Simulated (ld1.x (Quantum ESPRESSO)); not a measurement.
# A PAW potential for Eu, from input to tests

Do these settings give a usable potential? It is generated, then checked for transferability, scattering, ghosts and hardness.

Program: ld1.x (Quantum ESPRESSO) 7.5. Reference atom: PBE, scalar-relativistic, spherical and spin-unpolarised. All values are calculated.

## Step 1: The atom and the settings

Typed settings, in words:

```json
{
 "element": "europium (Eu, Z = 63)",
 "type": "PAW",
 "frozen core": "[Kr] 4d10",
 "valence charge": "17",
 "reference configuration": "4f7 5s2 5p6 5d1 6s1 6p0",
 "partial waves": "5s (bound): rcut 2.05, rcutus 2.20 bohr; 6s (bound): rcut 2.05, rcutus 2.20 bohr; 5p (bound): rcut 2.15, rcutus 2.45 bohr; 6p (bound, empty): rcut 2.15, rcutus 2.45 bohr; 5d (bound): rcut 2.30, rcutus 3.05 bohr; 5d channel at 0.9 Ry: rcut 2.30, rcutus 3.05 bohr; 4f (bound): rcut 0.70, rcutus 0.95 bohr; 4f channel at 2.9 Ry: rcut 0.70, rcutus 0.95 bohr",
 "local potential": "all-electron potential smoothed inside 1.55 bohr (lloc = -1)",
 "core correction": "Bessel-smoothed model core inside 0.75 bohr",
 "augmentation charge": "BESSEL, radius 0.75 bohr"
}
```

The nodes and maxima of the atom's own shells, from an earlier all-electron run, set the scale for the radii.

All-electron outer shells of the reference configuration (PBE, scalar-relativistic, ld1.x):

```
shell  level (eV)  outermost node (bohr)  outermost maximum (bohr)
   4p     -257.42                   0.30                      0.55
   4d     -133.91                   0.27                      0.57
   5s      -43.63                   0.67                      1.23
   5p      -22.81                   0.72                      1.41
   6s       -3.30                   1.67                      3.69
   4f       -1.77                      –                      0.60
   6p       -1.08                   2.04                      5.18
   5d       -1.07                   0.82                      2.24
```

## Step 2: Generation

File Eu.in:

```
 &input
   title='Eu', zed=63., rel=1, dft='PBE', iswitch=3,
   config='[Xe] 4f7 5d1 6s1 6p0',
   nld=4, rlderiv=3.30, eminld=-5.0, emaxld=5.0, deld=0.02
 /
 &inputp
   pseudotype=3, lpaw=.true., tm=.true., lloc=-1, rcloc=1.55,
   nlcc=.true., new_core_ps=.true., rcore=0.75,
   which_augfun='BESSEL', rmatch_augfun=0.75,
   file_pseudopw='Eu.UPF', file_wfcaegen='ae.wfc', file_wfcncgen='nc.wfc', file_beta='beta', file_chi='chi', file_wfcusgen='us.wfc'
 /
8
5S  1  0   2.00   0.00  2.05  2.20  0.0
6S  2  0   1.00   0.00  2.05  2.20  0.0
5P  2  1   6.00   0.00  2.15  2.45  0.0
6P  3  1   0.00   0.00  2.15  2.45  0.0
5D  3  2   1.00   0.00  2.30  3.05  0.0
5D  3  2   0.00   0.90  2.30  3.05  0.0
4F  4  3   7.00   0.00  0.70  0.95  0.0
4F  4  3   0.00   2.90  0.70  0.95  0.0
 &test
   configts(1)='4f7 5s2 5p6 5d1 6s1 6p0'
 /
```

Run with:

```
$ ld1.x < Eu.in > Eu.out
```

Output in Eu.out (without the banner and most projector matrices):

```text
     Program LD1 v.7.5
     --------------------------- All-electron run ----------------------------

     Eu
     scalar relativistic calculation

     atomic number is 63.00
     dft =PBE   lsd =0 sic =0 latt =0  beta=0.20 tr2=1.0E-14
     Exchange-correlation= PBE
                           (   1   4   3   4   0   0   0)
     mesh =1261 r(mesh) = 100.16965 a.u. xmin = -7.00 dx = 0.01250
     1 Ry =  13.60569312 eV, c = 137.03599908

     n l     nl                  e(Ry)          e(Ha)          e(eV)
     1 0     1S 1( 2.00)     -3555.1732     -1777.5866    -48370.5954
     2 0     2S 1( 2.00)      -583.7446      -291.8723     -7942.2498
     2 1     2P 1( 6.00)      -520.0523      -260.0261     -7075.6719
     3 0     3S 1( 2.00)      -128.4060       -64.2030     -1747.0532
     3 1     3P 1( 6.00)      -108.5879       -54.2939     -1477.4134
     4 0     4S 1( 2.00)       -25.4383       -12.7191      -346.1055
     4 1     4P 1( 6.00)       -18.9199        -9.4600      -257.4184
     3 2     3D 1(10.00)       -82.1074       -41.0537     -1117.1283
     5 0     5S 1( 2.00)        -3.2068        -1.6034       -43.6304
     5 1     5P 1( 6.00)        -1.6767        -0.8384       -22.8129
     4 2     4D 1(10.00)        -9.8419        -4.9210      -133.9061
     4 3     4F 1( 7.00)        -0.1304        -0.0652        -1.7741
     5 2     5D 1( 1.00)        -0.0783        -0.0391        -1.0652
     6 0     6S 1( 1.00)        -0.2427        -0.1213        -3.3015
     6 1     6P 1( 0.00)        -0.0791        -0.0396        -1.0765

     final scf error:  6.1E-15 reached in  38 iterations

     Etot =  -21687.975562 Ry,  -10843.987781 Ha, -295079.939949 eV

     Ekin =   23236.924441 Ry,   11618.462220 Ha,  316154.463065 eV
     Encl =  -52869.284627 Ry,  -26434.642314 Ha, -719323.262272 eV
     Eh   =    8428.462523 Ry,    4214.231261 Ha,  114675.074581 eV
     Exc  =    -484.077898 Ry,    -242.038949 Ha,   -6586.215324 eV

     normalization and overlap integrals

     s(1S/1S) =  1.000000  <r> =   0.0223  <r2> =    0.0007  r(max) =   0.0142
     s(2S/2S) =  1.000000  <r> =   0.0951  <r2> =    0.0107  r(max) =   0.0806
     s(2P/2P) =  1.000000  <r> =   0.0839  <r2> =    0.0086  r(max) =   0.0652
     s(3S/3S) =  1.000000  <r> =   0.2495  <r2> =    0.0711  r(max) =   0.2275
     s(3P/3P) =  1.000000  <r> =   0.2480  <r2> =    0.0713  r(max) =   0.2247
     s(4S/4S) =  1.000000  <r> =   0.5660  <r2> =    0.3615  r(max) =   0.5256
     s(4P/4P) =  1.000000  <r> =   0.5993  <r2> =    0.4085  r(max) =   0.5526
     s(3D/3D) =  1.000000  <r> =   0.2259  <r2> =    0.0600  r(max) =   0.1839
     s(5S/5S) =  1.000000  <r> =   1.3829  <r2> =    2.1545  r(max) =   1.2298
     s(5P/5P) =  1.000000  <r> =   1.6375  <r2> =    3.0580  r(max) =   1.4111
     s(4D/4D) =  1.000000  <r> =   0.6539  <r2> =    0.4964  r(max) =   0.5737
     s(4F/4F) =  1.000001  <r> =   0.9879  <r2> =    1.4029  r(max) =   0.5956
     s(5D/5D) =  1.000000  <r> =   3.7759  <r2> =   18.7144  r(max) =   2.2409
     s(6S/6S) =  1.000000  <r> =   4.4082  <r2> =   22.2219  r(max) =   3.6946
     s(6P/6P) =  1.000000  <r> =   6.4676  <r2> =   48.5457  r(max) =   5.1777

     ------------------------ End of All-electron run ------------------------

     --------------------- Generating PAW atomic setup --------------------

      Generating local potential from pseudized AE potential:
      Matching radius rcloc =   1.5500

      Local pseudo, rcloc= 1.540 Estimated cut-off energy=    10.53 Ry

      Computing core charge for nlcc:

       r > 0.76 : true rho core
      Core charge pseudized with two Bessel functions
      Integrated core pseudo-charge :  27.18
      Wfc-us  5S rcutus= 2.186  Estimated cut-off energy=    11.48 Ry
      Wfc-us  6S rcutus= 2.186  Estimated cut-off energy=    22.97 Ry
      Wfc-us  5P rcutus= 2.477  Estimated cut-off energy=    13.78 Ry
      Wfc-us  6P rcutus= 2.477  Estimated cut-off energy=    25.03 Ry
      Wfc-us  5D rcutus= 3.025  Estimated cut-off energy=    12.32 Ry
      Wfc-us  5D rcutus= 3.025  Estimated cut-off energy=    20.15 Ry
      Wfc-us  4F rcutus= 0.958  Estimated cut-off energy=   170.00 Ry
      Wfc-us  4F rcutus= 0.958  Estimated cut-off energy=   192.84 Ry

     Required augmentation: BESSEL   radius:    0.750000
     Suggested rho cutoff for augmentation: 271.00 Ry

     Estimated PAW energy = -641.807067 Ryd

     The PAW screened D coefficients
    10.51609     4.52114     0.00000     0.00000     0.00000     0.00000
     0.00000     0.00000
     4.52114     1.86517     0.00000     0.00000     0.00000     0.00000
     0.00000     0.00000
     0.00000     0.00000     1.39362     0.80404     0.00000     0.00000
     0.00000     0.00000
     0.00000     0.00000     0.80404     0.30240     0.00000     0.00000
     0.00000     0.00000
     0.00000     0.00000     0.00000     0.00000     0.06246     0.15581
     0.00000     0.00000
     0.00000     0.00000     0.00000     0.00000     0.15581     0.20875
     0.00000     0.00000
     0.00000     0.00000     0.00000     0.00000     0.00000     0.00000
    -7.30236    -4.46701
     0.00000     0.00000     0.00000     0.00000     0.00000     0.00000
    -4.46701    -2.73481

     The PAW descreened D coefficients (US)
    -3.04922    -2.04664     0.00000     0.00000     0.00000     0.00000
     0.00000     0.00000
    -2.04664    -1.10538     0.00000     0.00000     0.00000     0.00000
     0.00000     0.00000
     0.00000     0.00000     2.51852    -1.08112     0.00000     0.00000
     0.00000     0.00000
     0.00000     0.00000    -1.08112    -0.76006     0.00000     0.00000
     0.00000     0.00000
     0.00000     0.00000     0.00000     0.00000     1.64248     1.03437
     0.00000     0.00000
     0.00000     0.00000     0.00000     0.00000     1.03437     0.27945
     0.00000     0.00000
     0.00000     0.00000     0.00000     0.00000     0.00000     0.00000
    -2.95253    -1.18283
     0.00000     0.00000     0.00000     0.00000     0.00000     0.00000
    -1.18283    -0.23093

     ------------------- End of pseudopotential generation -------------------

     [... the all-electron block is printed once more ...]


     Computing logarithmic derivative in   3.28096
     Computing logarithmic derivative in   3.28096
     Computing the partial wave expansion
     R is outside the sphere for l=    0 j= 0.00
     R is outside the sphere for l=    0 j= 0.00
     R is outside the sphere for l=    1 j= 0.00
     R is outside the sphere for l=    1 j= 0.00
     R is outside the sphere for l=    2 j= 0.00
     R is outside the sphere for l=    2 j= 0.00
     R is outside the sphere for l=    3 j= 0.00
     R is outside the sphere for l=    3 j= 0.00

     ---------------------- Testing the pseudopotential ----------------------

     Eu
     scalar relativistic calculation

     atomic number is 63.00   valence charge is 17.00
     dft = SLA  PW   PBX  PBC   lsd =0 sic =0 latt =0  beta=0.20 tr2=1.0E-14
     mesh =1261 r(mesh) = 100.16965 xmin = -7.00 dx = 0.01250

     n l     nl             e AE (Ry)        e PS (Ry)    De AE-PS (Ry)
     4 3     4F   1( 7.00)       -0.13039       -0.13032       -0.00007
     1 0     5S   1( 2.00)       -3.20678       -3.20712        0.00034
     2 1     5P   1( 6.00)       -1.67672       -1.67684        0.00012
     3 2     5D   1( 1.00)       -0.07829       -0.07837        0.00008
     2 0     6S   1( 1.00)       -0.24265       -0.24275        0.00010
     3 1     6P   1( 0.00)       -0.07912       -0.07917        0.00005

     eps = 8.4E-15  iter = 22

     Etot =  -21687.975562 Ry,  -10843.987781 Ha, -295079.939949 eV
     Etotps =  -641.807077 Ry,    -320.903538 Ha,   -8732.230132 eV

     Ekin =     368.957685 Ry,     184.478843 Ha,    5019.925043 eV
     Encl =    -705.044928 Ry,    -352.522464 Ha,   -9592.624924 eV
     Ehrt =     178.359292 Ry,      89.179646 Ha,    2426.701788 eV
     Ecxc =    -484.079126 Ry,    -242.039563 Ha,   -6586.232038 eV
     (Ecc =    -100.747973 Ry,     -50.373987 Ha,   -1370.746005 eV)

     ---------------------- End of pseudopotential test ----------------------
```

Wall time 4.3 s (1 thread of Intel Xeon Platinum 8223CL at 3.00GHz, shared host). (Generation and the later configuration tests together.)

All-electron and pseudo partial waves u(r) = r·R(r), from the program's wave files:

```
r (bohr)    6s AE    6s PS   4f AE   4f PS
   0.152  -0.0805  -0.1506  0.1929  0.0125
   0.305   0.0364  -0.2846  0.6728  0.1562
   0.458   0.1441  -0.3862  0.9615  0.5081
   0.610   0.0442  -0.4456  1.0238  0.8538
   0.762  -0.1027  -0.4604  0.9667  0.9531
   0.915  -0.2034  -0.4334  0.8660  0.8662
   1.068  -0.2375  -0.3725  0.7586  0.7586
   1.220  -0.2169  -0.2889  0.6593  0.6593
   1.372  -0.1601  -0.1933  0.5712  0.5712
   1.525  -0.0825  -0.0942  0.4944  0.4944
   1.678   0.0034   0.0012  0.4285  0.4285
   1.830   0.0887   0.0892  0.3728  0.3728
   1.982   0.1690   0.1694  0.3254  0.3254
   2.135   0.2422   0.2422  0.2848  0.2848
   2.288   0.3062   0.3062  0.2503  0.2503
   2.440   0.3606   0.3606  0.2210  0.2210
   2.592   0.4060   0.4060  0.1960  0.1960
   2.745   0.4432   0.4432  0.1743  0.1743
   2.898   0.4727   0.4727  0.1557  0.1557
   3.050   0.4951   0.4951  0.1397  0.1397
   3.202   0.5115   0.5115  0.1258  0.1258
   3.355   0.5226   0.5226  0.1136  0.1136
   3.508   0.5291   0.5291  0.1029  0.1029
   3.660   0.5315   0.5315  0.0936  0.0936
   3.812   0.5304   0.5304  0.0853  0.0853
   3.965   0.5262   0.5262  0.0779  0.0779
```

## Step 3: Configuration tests

File Eu.test.in:

```
 &input
   title='Eu', zed=63., rel=1, dft='PBE', iswitch=2,
   config='[Xe] 4f7 5d1 6s1 6p0'
 /
 &test
   file_pseudo='Eu.UPF', nconf=8,
   configts(1)='4f7 5s2 5p6 5d1 6s1 6p0',
   configts(2)='4f7 5s2 5p6 5d0 6s2 6p0',
   configts(3)='4f7 5s2 5p6 5d0 6s1 6p0',
   configts(4)='4f7 5s2 5p6 5d0 6s0 6p0',
   configts(5)='4f5 5s2 5p6 5d0 6s0 6p0',
   configts(6)='4f7 5s2 5p5 5d0 6s2 6p0',
   configts(7)='4f6 5s2 5p6 5d0 6s0 6p0',
   configts(8)='4f7 5s2 5p6 5d0 6s1.5 6p0'
 /
```

Run with:

```
$ ld1.x < Eu.test.in > Eu.test.out
```

Eu.test.out, the pseudopotential blocks:

```text
     ---------------------- Testing the pseudopotential ----------------------

     Eu
     scalar relativistic calculation

     atomic number is 63.00   valence charge is 17.00
     dft =SLA  PW   PBX  PBC   lsd =0 sic =0 latt =0  beta=0.20 tr2=1.0E-14
     mesh =1261 r(mesh) = 100.16965 xmin = -7.00 dx = 0.01250

     n l     nl             e AE (Ry)        e PS (Ry)    De AE-PS (Ry)
     4 3     4F   1( 7.00)       -0.13039       -0.13032       -0.00007
     1 0     5S   1( 2.00)       -3.20678       -3.20712        0.00034
     2 1     5P   1( 6.00)       -1.67672       -1.67684        0.00012
     3 2     5D   1( 1.00)       -0.07829       -0.07837        0.00008
     2 0     6S   1( 1.00)       -0.24265       -0.24275        0.00010
     3 1     6P   1( 0.00)       -0.07912       -0.07917        0.00005

     eps = 5.2E-15  iter = 21

     Etot =  -21687.975562 Ry,  -10843.987781 Ha, -295079.939950 eV
     Etotps =  -641.807078 Ry,    -320.903539 Ha,   -8732.230149 eV

     Ekin =     368.957685 Ry,     184.478843 Ha,    5019.925041 eV
     Encl =    -705.044929 Ry,    -352.522464 Ha,   -9592.624938 eV
     Ehrt =     178.359292 Ry,      89.179646 Ha,    2426.701787 eV
     Ecxc =    -484.079126 Ry,    -242.039563 Ha,   -6586.232038 eV
     (Ecc =    -100.747973 Ry,     -50.373987 Ha,   -1370.746005 eV)

     ---------------------- End of pseudopotential test ----------------------

     ---------------------- Testing the pseudopotential ----------------------

     Eu
     [...]
     n l     nl             e AE (Ry)        e PS (Ry)    De AE-PS (Ry)
     4 3     4F   1( 7.00)       -0.19965       -0.19920       -0.00045
     1 0     5S   1( 2.00)       -3.28277       -3.28797        0.00521  !
     2 1     5P   1( 6.00)       -1.74730       -1.75076        0.00346
     3 2     5D   1( 0.00)       -0.11443       -0.11737        0.00295
     2 0     6S   1( 2.00)       -0.26626       -0.26476       -0.00150
     3 1     6P   1( 0.00)       -0.08792       -0.08895        0.00104

     eps = 3.5E-15  iter = 29

     Etot =  -21688.134427 Ry,  -10844.067213 Ha, -295082.101418 eV
     Etotps =  -641.963686 Ry,    -320.981843 Ha,   -8734.360906 eV
     dEtot_ae =      -0.158865 Ry
     dEtot_ps =      -0.156608 Ry,   Delta E=      -0.002257 Ry

     [...]
     ---------------------- End of pseudopotential test ----------------------

     ---------------------- Testing the pseudopotential ----------------------

     Eu
     [...]
     n l     nl             e AE (Ry)        e PS (Ry)    De AE-PS (Ry)
     4 3     4F   1( 7.00)       -0.65419       -0.65260       -0.00159
     1 0     5S   1( 2.00)       -3.74202       -3.74459        0.00257
     2 1     5P   1( 6.00)       -2.20537       -2.20699        0.00162
     3 2     5D   1( 0.00)       -0.52385       -0.52507        0.00122
     2 0     6S   1( 1.00)       -0.62670       -0.62537       -0.00132
     3 1     6P   1( 0.00)       -0.39243       -0.39280        0.00037

     eps = 3.2E-15  iter = 24

     Etot =  -21687.692061 Ry,  -10843.846031 Ha, -295076.082731 eV
     Etotps =  -641.522726 Ry,    -320.761363 Ha,   -8728.361347 eV
     dEtot_ae =       0.283500 Ry
     dEtot_ps =       0.284352 Ry,   Delta E=      -0.000851 Ry

     [...]
     ---------------------- End of pseudopotential test ----------------------

     ---------------------- Testing the pseudopotential ----------------------

     Eu
     [...]
     n l     nl             e AE (Ry)        e PS (Ry)    De AE-PS (Ry)
     4 3     4F   1( 7.00)       -1.18690       -1.17454       -0.01236  !
     1 0     5S   1( 2.00)       -4.28010       -4.28329        0.00319
     2 1     5P   1( 6.00)       -2.73905       -2.73654       -0.00252
     3 2     5D   1( 0.00)       -1.00115       -0.99921       -0.00194
     2 0     6S   1( 0.00)       -1.02646       -1.02763        0.00117
     3 1     6P   1( 0.00)       -0.72712       -0.73031        0.00319

     eps = 8.9E-15  iter = 23

     Etot =  -21686.866256 Ry,  -10843.433128 Ha, -295064.847080 eV
     Etotps =  -640.696991 Ry,    -320.348496 Ha,   -8717.126650 eV
     dEtot_ae =       1.109305 Ry
     dEtot_ps =       1.110087 Ry,   Delta E=      -0.000781 Ry

     [...]
     ---------------------- End of pseudopotential test ----------------------
```

4 tests gave no usable energy difference (4f5 5s2 5p6 5d0 6s0 6p0; 4f7 5s2 5p5 5d0 6s2 6p0; 4f6 5s2 5p6 5d0 6s0 6p0; 4f7 5s2 5p6 5d0 6s1.5 6p0); the test run stopped with "negative rho".

The tests as a table, with energies relative to 4f7 5s2 5p6 5d1 6s1 6p0.

| valence configuration | charge | ΔE all-electron (eV) | error AE − PS (meV) |
| --- | --- | --- | --- |
| 4f7 5s2 5p6 5d0 6s2 6p0 | 0 | -2.161 | -31 |
| 4f7 5s2 5p6 5d0 6s1 6p0 | +1 | 3.857 | -12 |
| 4f7 5s2 5p6 5d0 6s0 6p0 | +2 | 15.093 | -11 |

## Step 4: Scattering by logarithmic derivatives

Taken from the files of the generation run. The phase is arctan(r·u′/u) with u = r·R, unwrapped, with energies in Ry. A pole is an energy at which the radial function vanishes at the test radius. The pseudo phase is shifted by a multiple of π to meet the all-electron one at the reference energy. Levels narrower than the energy grid can be missing from the poles. Where the grid stepped over a known ghost or core level, its pole and its step of π were put in at the level's energy. Left out: p, where the overlap operator is not positive , so their phases aren't trusted. The last column is the largest difference on the grid between −1 and +1 Ry.

| channel | radius (bohr) | reference (Ry) | poles AE | poles PS | window around the reference with phases within 0.05 rad (Ry) | largest difference near zero (rad) |
| --- | --- | --- | --- | --- | --- | --- |
| s | 3.28 | -0.24 | -3.18, 1.71 | -3.19, -0.54, 1.71 | -0.5 to 4.1 | 3.141 |
| d | 3.28 | -0.08 | 0.52, 4.75 | 0.52, 3.38 | below 2.0 | 0.001 |
| f | 3.28 | -0.13 | -0.10, 2.87 | -0.10, 2.87 | the whole range | 0.000 |

Phases (rad) along the scan:

```
E (Ry)    s AE    s PS    f AE    f PS
 -5.00   1.422   4.564   1.442   1.442
 -4.48   1.411   4.553   1.435   1.435
 -3.96   1.395   4.537   1.428   1.428
 -3.44   1.356   4.497   1.419   1.419
 -2.92  -1.744   1.397   1.408   1.408
 -2.40  -1.786   1.356   1.395   1.395
 -1.88  -1.829   1.313   1.377   1.377
 -1.36  -1.897   1.245   1.353   1.353
 -0.84  -2.039   1.102   1.317   1.317
 -0.32  -2.523  -2.524   1.220   1.220
  0.20  -3.983  -3.983  -1.903  -1.903
  0.72  -4.488  -4.488  -2.125  -2.124
  1.24  -4.640  -4.639  -2.986  -2.986
  1.76  -4.719  -4.719  -4.273  -4.272
  2.28  -4.779  -4.777  -4.578  -4.578
  2.80  -4.838  -4.836  -4.700  -4.700
  3.32  -4.920  -4.914  -4.784  -4.784
  3.84  -5.085  -5.065  -4.879  -4.879
  4.36  -5.717  -5.582  -5.069  -5.069
  4.88  -7.211  -7.087  -6.064  -6.060
```

## Step 5: Cutoff and ghost test in a Bessel basis

This step uses the generator's waves and projectors in a separate script. Basis: spherical Bessel functions vanishing at 20 bohr, q² up to the cutoff; potential fixed at the reference.

No cutoffs are read. The overlap operator is not positive in p (lowest eigenvalue -0.126), so the test is not defined there. Ghost test: ghost state, bound below the all-electron valence or empty levels of the same l: s at -7.3 eV (p not tested).

## Step 6: Summary of results

```
                                                quantity                                                    value
                                                 cutoffs                                           not determined
                                            bound ghosts                                            s at -7.29 eV
                            largest test error (AE − PS)  -31 meV, for 4f7 5s2 5p6 5d0 6s2 6p0 (4 tests unsolved)
largest phase difference near zero energy, channels read                                                3.141 rad
         lowest eigenvalue of the overlap (Bessel basis)                                               -0.126 (p)
```

In words: A bound ghost (s) makes it unfit for use: electrons can fall into a state that the atom doesn't have. The overlap operator is not positive definite in p, so a plane-wave run would break down once the basis is large enough. The worst unpolarised test, 4f7 5s2 5p6 5d0 6s2 6p0, is off by 31 meV on 2.2 eV; by total energies transferability rates as fair where solved. The test run broke off, so later configurations gave nothing; the verdict rests on few tests. No cutoffs are read. Of the channels read, s scatters worst near zero energy, by up to 3.14 rad. A step near π is an extra or missing state, not a misfit of shape. The pseudo curves have a pole with no partner nearby in the atom's: s at -0.54 Ry. These are tests on the free atom; a crystal test is still owed.
